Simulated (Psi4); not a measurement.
# GaH3 (SMILES [GaH3]) at wB97X-V/def2-TZVPPD, part 2 of 2

Psi4 1.11. The steps go on from the part before.

### 3 The doublet anion, same level

File calc.in:

```
memory 2200 mb

molecule {
  -1 2
  Ga
  H 1 1.568434
  H 1 1.568404 2 119.9994
  H 1 1.568358 3 120.00294 2 179.88964
  units angstrom
  symmetry c1
  no_reorient
  no_com
}

set {
  basis def2-TZVPPD
  reference uks
  puream true
  e_convergence 1e-09
  d_convergence 1e-08
  scf_type pk
  dft_radial_points 99
  dft_spherical_points 590
  maxiter 100
}

e = energy("wb97x-v")
```

The run is started by

```bash
psi4 calc.in calc.out -n 1
```

calc.out:

```text
Psi4 1.11 release

   => Loading Basis Set <=

    Name: DEF2-TZVPPD
    Role: ORBITAL
    Keyword: BASIS

         ---------------------------------------------------------
                                   SCF
                              UKS Reference
                        1 Threads,   2098 MiB Core
         ---------------------------------------------------------

  ==> Geometry <==

    Molecular point group: c1
    Full point group: C1

    Geometry (in Angstrom), charge = -1, multiplicity = 2:

       Center              X                  Y                   Z               Mass
    ------------   -----------------  -----------------  -----------------  -----------------
         GA           0.000036644757    -0.000000242101    -0.000001749225    68.925573500000
         H            0.000036644757    -0.000000242101     1.568432250775     1.007825032230
         H            0.000036644757     1.358285677366    -0.784189525331     1.007825032230
         H           -0.002579439692    -1.358268877902    -0.784123095232     1.007825032230

  Running in c1 symmetry.

  Rotational constants: A =      4.53335  B =      4.53309  C =      2.26661 [cm^-1]
  Rotational constants: A = 135906.47685  B = 135898.71194  C =  67951.33739 [MHz]
  Nuclear repulsion =   31.962563877615406

  Charge       = -1
  Multiplicity = 2
  Electrons    = 35
  Nalpha       = 18
  Nbeta        = 17

  ==> Algorithm <==

  SCF Algorithm Type is PK.
  DIIS enabled.
  MOM disabled.
  Fractional occupation disabled.
  Guess Type is SAD.
  Energy threshold   = 1.00e-09
  Density threshold  = 1.00e-08
  Integral threshold = 1.00e-12

  ==> Primary Basis <==

  Basis Set: DEF2-TZVPPD
    Blend: DEF2-TZVPPD
    Number of shells: 39
    Number of basis functions: 105
    Number of Cartesian functions: 116
    Spherical Harmonics?: true
    Max angular momentum: 3

  ==> DFT Potential <==

   => LibXC <=

    Version 7.1.2

   => Composite Functional: WB97X-V <=

    wB97X-V Hyb-GGA Exchange-Correlation Functional

    Deriv               =              1
    GGA                 =           TRUE
    Meta                =          FALSE

    Exchange Hybrid     =           TRUE
    MP2 Hybrid          =          FALSE

   => Exchange-Correlation Functionals <=

    1.0000   wB97X-V range-separated functional

   => Exact (HF) Exchange <=

    0.8330            HF,LR [omega = 0.3000]
    0.1670               HF

   => LibXC Density Thresholds  <==

    XC_HYB_GGA_XC_WB97X_V:  1.00E-14

   => VV10 Non-Local Parameters <=

    VV10 B              =     6.0000E+00
    VV10 C              =     1.0000E-02

   => Molecular Quadrature <=

    Radial Scheme          =       TREUTLER
    Pruning Scheme         =           NONE
    Nuclear Scheme         =       TREUTLER

    Blocking Scheme        =         OCTREE
    BS radius alpha        =              1
    Pruning alpha          =              1
    Radial Points          =             99
    Spherical Points       =            590
    Total Points           =         226003
    Total Blocks           =           1659
    Max Points             =            256
    Max Functions          =            105
    Weights Tolerance      =       1.00E-15

  ==> Integral Setup <==

  Using in-core PK algorithm.
   Calculation information:
      Number of atoms:                   4
      Number of AO shells:              39
      Number of primitives:             67
      Number of atomic orbitals:       116
      Number of basis functions:       105

      Integral cutoff                 1.00e-12
      Number of threads:                 1

  Performing in-core PK
  Using 46462185 doubles for integral storage.
  We computed 304328 shell quartets total.
  Whereas there are 304590 unique shell quartets.

  Computing range-separated integrals for PK
  We computed 304328 wK shell quartets total.
  Whereas there are 304590 wK unique shell quartets.

  ==> DiskJK: Disk-Based J/K Matrices <==

    J tasked:                  Yes
    K tasked:                  Yes
    wK tasked:                 Yes
    Omega:               3.000E-01
    Memory [MiB]:              963
    Schwarz Cutoff:          1E-12

  Cached 100.0% of DFT collocation blocks in 0.596 [GiB].

  Minimum eigenvalue in the overlap matrix is 3.8556155539E-04.
  Reciprocal condition number of the overlap matrix is 6.4215313130E-05.
    Using symmetric orthogonalization.

  ==> Pre-Iterations <==

  SCF Guess: Superposition of Atomic Densities via on-the-fly atomic UHF (no occupation information).

   -------------------------
    Irrep   Nso     Nmo
   -------------------------
     A        105     105
   -------------------------
    Total     105     105
   -------------------------

  ==> Iterations <==

                        Total Energy        Delta E     RMS |[F,P]|

   @UKS iter SAD: -1922.81459434965632   -1.92281e+03   0.00000e+00
   @UKS iter   1: -1924.04644795113245   -1.23185e+00   3.28403e-02 DIIS/ADIIS
   @UKS iter   2: -1866.97879337969789    5.70677e+01   8.93981e-02 DIIS/ADIIS
   @UKS iter   3: -1925.82844712007636   -5.88497e+01   2.06454e-02 DIIS/ADIIS
   @UKS iter   4: -1926.41592444115554   -5.87477e-01   3.85926e-03 DIIS/ADIIS
   @UKS iter   5: -1926.43746473262058   -2.15403e-02   5.95500e-04 DIIS/ADIIS
   @UKS iter   6: -1926.43842223888805   -9.57506e-04   4.52593e-05 DIIS
   @UKS iter   7: -1926.43845571701104   -3.34781e-05   1.55888e-05 DIIS
   @UKS iter   8: -1926.43846010623474   -4.38922e-06   2.38865e-06 DIIS
   @UKS iter   9: -1926.43846029212204   -1.85887e-07   5.18994e-07 DIIS
   @UKS iter  10: -1926.43846029801489   -5.89284e-09   1.02861e-07 DIIS
   @UKS iter  11: -1926.43846029837596   -3.61069e-10   3.08355e-08 DIIS
   @UKS iter  12: -1926.43846029842803   -5.20686e-11   1.25654e-08 DIIS
   @UKS iter  13: -1926.43846029844303   -1.50067e-11   5.90141e-09 DIIS
  Energy and wave function converged.

  ==> Post-Iterations <==

   Electrons on quadrature grid:
      Nalpha   =   17.9999999302 ; deviation = -6.979e-08
      Nbeta    =   16.9999999223 ; deviation = -7.769e-08
      Ntotal   =   34.9999998525 ; deviation = -1.475e-07

   @Spin Contamination Metric:   3.494779800E-03
   @S^2 Expected:                7.500000000E-01
   @S^2 Observed:                7.534947798E-01
   @S   Expected:                5.000000000E-01
   @S   Observed:                5.000000000E-01

    Orbital Energies [Eh]
    ---------------------

    Alpha Occupied:

       1A   -372.143324     2A    -45.707619     3A    -40.452234
       4A    -40.449543     5A    -40.449543     6A     -5.351644
       7A     -3.638567     8A     -3.633261     9A     -3.633260
      10A     -0.694776    11A     -0.691532    12A     -0.691531
      13A     -0.690848    14A     -0.690848    15A     -0.351544
      16A     -0.185377    17A     -0.185369    18A      0.004845

    Alpha Virtual:

      19A      0.193936    20A      0.248452    21A      0.251945
      22A      0.251949    23A      0.262905    24A      0.262907
      25A      0.307492    26A      0.307494    27A      0.352404
      28A      0.413082    29A      0.413091    30A      0.421193
      31A      0.467823    32A      0.467824    33A      0.472625
      34A      0.474522    35A      0.510049    36A      0.510060
      37A      0.551220    38A      0.575985    39A      0.575992
      40A      0.589542    41A      0.652354    42A      0.652368
      43A      0.668806    44A      0.773597    45A      0.773603
      46A      0.860074    47A      0.908593    48A      0.908603
      49A      1.096030    50A      1.118252    51A      1.118253
      52A      1.189079    53A      1.210571    54A      1.210576
      55A      1.290599    56A      1.297704    57A      1.297715
      58A      1.388645    59A      1.388655    60A      1.465992
      61A      1.466009    62A      1.515965    63A      1.540569
      64A      1.565037    65A      1.565055    66A      1.697138
      67A      1.855255    68A      1.889858    69A      1.889893
      70A      2.696313    71A      2.708860    72A      2.708863
      73A      2.770782    74A      2.770789    75A      3.106278
      76A      3.128292    77A      3.128309    78A      3.512190
      79A      3.515273    80A      3.584817    81A      3.584823
      82A      3.643610    83A      3.643622    84A      3.661000
      85A      3.842743    86A      3.842769    87A      3.875434
      88A      3.963184    89A      3.963199    90A      4.113826
      91A      4.137432    92A      4.180733    93A      4.180788
      94A      4.239871    95A      4.239921    96A      4.297166
      97A      4.340615    98A      4.340628    99A      4.388164
     100A      4.388193   101A      4.659614   102A      4.748507
     103A      4.983510   104A      4.983570   105A      6.275259

    Beta Occupied:

       1A   -372.142641     2A    -45.707627     3A    -40.451150
       4A    -40.449464     5A    -40.449464     6A     -5.351141
       7A     -3.636536     8A     -3.633275     9A     -3.633275
      10A     -0.693015    11A     -0.691479    12A     -0.691478
      13A     -0.688898    14A     -0.688898    15A     -0.332359
      16A     -0.184905    17A     -0.184897

    Beta Virtual:

      18A      0.200492    19A      0.223172    20A      0.252468
      21A      0.252472    22A      0.268660    23A      0.270868
      24A      0.270870    25A      0.307318    26A      0.307319
      27A      0.358098    28A      0.415289    29A      0.415298
      30A      0.433970    31A      0.471006    32A      0.473887
      33A      0.473888    34A      0.487034    35A      0.510417
      36A      0.510429    37A      0.572343    38A      0.580798
      39A      0.580804    40A      0.590022    41A      0.652648
      42A      0.652662    43A      0.673422    44A      0.774277
      45A      0.774283    46A      0.861711    47A      0.910859
      48A      0.910869    49A      1.096286    50A      1.123251
      51A      1.123252    52A      1.198316    53A      1.210025
      54A      1.210030    55A      1.300922    56A      1.308151
      57A      1.308162    58A      1.399476    59A      1.399487
      60A      1.467489    61A      1.467507    62A      1.524131
      63A      1.541969    64A      1.573182    65A      1.573200
      66A      1.702174    67A      1.857504    68A      1.892545
      69A      1.892580    70A      2.703491    71A      2.715430
      72A      2.715432    73A      2.772752    74A      2.772759
      75A      3.103904    76A      3.125847    77A      3.125864
      78A      3.512291    79A      3.521531    80A      3.584929
      81A      3.584935    82A      3.643849    83A      3.643861
      84A      3.660853    85A      3.841466    86A      3.841492
      87A      3.876448    88A      3.964005    89A      3.964020
      90A      4.111388    91A      4.136593    92A      4.180326
      93A      4.180383    94A      4.239981    95A      4.240031
      96A      4.296115    97A      4.339768    98A      4.339781
      99A      4.386389   100A      4.386418   101A      4.657870
     102A      4.747589   103A      4.982611   104A      4.982671
     105A      6.278099

    Final Occupation by Irrep:
              A
    DOCC [    17 ]
    SOCC [     1 ]
    NA   [    18 ]
    NB   [    17 ]

  @UKS Final Energy: -1926.43846029844303

   => Energetics <=

    Nuclear Repulsion Energy =             31.9625638776154055
    One-Electron Energy =               -2757.4138980540810735
    Two-Electron Energy =                 857.9799572743751241
    DFT Exchange-Correlation Energy =     -59.1124347291864751
    Empirical Dispersion Energy =           0.0000000000000000
    VV10 Nonlocal Energy =                  0.1453513328340514
    Total Energy =                      -1926.4384602984430330

  UHF NO Occupations:
  HONO-2 :   16  A 1.9999051
  HONO-1 :   17  A 1.9984778
  HONO-0 :   18  A 1.0000000
  LUNO+0 :   19  A 0.0015222
  LUNO+1 :   20  A 0.0000949
  LUNO+2 :   21  A 0.0000949
  LUNO+3 :   22  A 0.0000159

Computation Completed

Properties will be evaluated at   0.000000,   0.000000,   0.000000 [a0]

Properties computed using the SCF density matrix

 Multipole Moments:

 ------------------------------------------------------------------------------------
     Multipole            Electronic (a.u.)      Nuclear  (a.u.)        Total (a.u.)
 ------------------------------------------------------------------------------------

 L = 1.  Multiply by 2.5417464519 to convert [e a0] to [Debye]
 Dipole X            :          0.0004083           -0.0025892           -0.0021809
 Dipole Y            :         -0.0000483            0.0000171           -0.0000312
 Dipole Z            :         -0.0002115            0.0001236           -0.0000879
 Magnitude           :                                                    0.0021829

 ------------------------------------------------------------------------------------

	total time  =         45 seconds =       0.75 minutes

    Psi4 run time: 0:00:44.46
```

It took 46 s on 1 thread of Intel Xeon Platinum 8488C (Sapphire Rapids), shared host; peak memory 1.2 GiB.

### 4 What came out

The summary covers parts 1 to 2.

Level: wB97X-V/def2-TZVPPD.

| quantity | value |
| --- | --- |
| singlet GaH3: total energy | -1926.44367 Eh |
| singlet GaH3: dipole moment | 0.00 D |
| singlet GaH3: HOMO energy | -11.02 eV |
| singlet GaH3: LUMO energy | 0.14 eV |
| singlet GaH3: HOMO–LUMO gap | 11.16 eV |
| doublet anion: total energy | -1926.43846 Eh |
| doublet anion: HOMO energy (highest over α and β) | 0.13 eV |
| doublet anion: LUMO energy (lowest over α and β) | 5.28 eV |
| doublet anion: ⟨S²⟩ | 0.753 |
| vertical electron affinity (to the doublet anion) | -0.142 eV |

In words: The anion lies 0.14 eV (3.3 kcal/mol) above the neutral: the electron isn't bound at this level, and such a value depends on the basis. The HOMO (doublet anion) lies at positive energy, 0.13 eV; only total energies tell whether the electron is bound.
